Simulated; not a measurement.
**TeAs: a trial structure relaxed**

Aim: relax TeAs from this start, CrB type (Cmcm, No. 63), and see where it ends.

Computed with an electronic-structure code (DFT PBE, scalar-relativistic, plane waves, PAW, unless a step's input says otherwise).

## 1. The starting structure

It takes space group Cmcm (No. 63, orthorhombic). Conventional cell: a = 4.293 Å, b = 11.328 Å, c = 4.264 Å, α = 90.00°, β = 90.00°, γ = 90.00°. Around Te (site symmetry m2m) lie 7 As at 3.09 to 3.44 Å. Around As (site symmetry m2m) lie 2 As at 2.41 Å.

Structure file:

```
CELL_PARAMETERS angstrom
2.14672 -5.66414 0.00000
2.14672 5.66414 0.00000
0.00000 0.00000 4.26442
ATOMIC_POSITIONS crystal
Te 0.85400 0.14600 0.75000
Te 0.14600 0.85400 0.25000
As 0.55000 0.45000 0.75000
As 0.45000 0.55000 0.25000
```

This is candidate A: CrB type (Cmcm, No. 63).

## 2. Quick check of gap, pressure and forces (candidate A)

Contents of input.yaml:

```yaml
crystal:
  lattice:
    - [2.1467154601, -5.6641377511, 0.0]
    - [2.1467154601, 5.6641377511, 0.0]
    - [0.0, 0.0, 4.2644212518]
  atoms:
    - { symbol: Te, position: [0.854, 0.146, 0.75] }
    - { symbol: Te, position: [0.146, 0.854, 0.25] }
    - { symbol: As, position: [0.55, 0.45, 0.75] }
    - { symbol: As, position: [0.45, 0.55, 0.25] }
basis:
  ecutwfc: 420
kpoints:
  mp_grid: { grid: [4, 4, 4] }
hamiltonian:
  xc: pbe
scf:
  occupations: { method: gaussian, width: 0.1 }
  lower_state_search: "off"
output:
  forces: true
  stress: true
  eigenvalues: true
```

Launch:

```console
$ dft run input.yaml --threads 1 --pin off --max-ram 2560MiB --backend cpu --events-out ev --progress --plain --runs-dir out
```

The program printed (excerpt; [...] marks lines left out):

```text
Warning: RAYON_NUM_THREADS=1 ignored (pool sized by the plan → 1); use --threads N
[...]
Pseudopotentials: kind: paw
Pseudopotential: Te, paw, valence charge 16, recommended cutoff 420 eV (normal), Te.paw
Pseudopotential: As, paw, valence charge 15, recommended cutoff 420 eV (normal), As.paw
Functional definition: PBE
[...]
Crystal: 4 atoms, lattice volume = 103.705 Å³
Basis set: ecut = 420 eV, 2011 PW (Γ), exchange–correlation on 90×90×60 points (8 copies of the dense FFT grid, shifted against one another)
Bands: 38, of which v1, the nominal top of the filled ones, is band 31 counted from 1 (30 counted from 0)
Symmetry: 8 space group operations
Space group: Cmcm (ITA 63), of the structure as read, at distance tolerance 4.7e-5 Å
[...]
SCF converged after 8 iterations
Free energy (F): -23670.066134 eV
[...]
E sigma→0 (E₀):  -23670.054420 eV
Entropy (-TS):   -0.023427 eV (-5.857 meV/atom)
Fermi energy:    10.096036 eV
[...]
--- Forces (eV/Å), atoms counted from 1 ---
  atom   1  Te     0.00000000     0.12460771     0.00000000
  atom   2  Te     0.00000000    -0.12460771     0.00000000
  atom   3  As     0.00000000    -1.08763109     0.00000000
  atom   4  As     0.00000000     1.08763109     0.00000000
[...]
--- Stress (GPa, compression-positive) ---
       -4.132698       0.000000       0.000000
        0.000000       1.171190       0.000000
        0.000000       0.000000      14.458844
  P = ⅓ Tr σ = 3.8324 GPa (38.324 kbar)
--- Band table (eV; the first three rows and the last of 21) ---
[...]
```

It took 5.4 s on 1 thread of Intel Xeon Platinum 8488C (Sapphire Rapids), shared host; peak memory 0.44 GiB.

The probe gives pressure 3.8 GPa, largest force 1.09 eV/Å, gap on this mesh none (metal). With stress or forces this large, a rough relaxation on a coarse mesh goes ahead of the careful one.

[end of part 1 of 3]
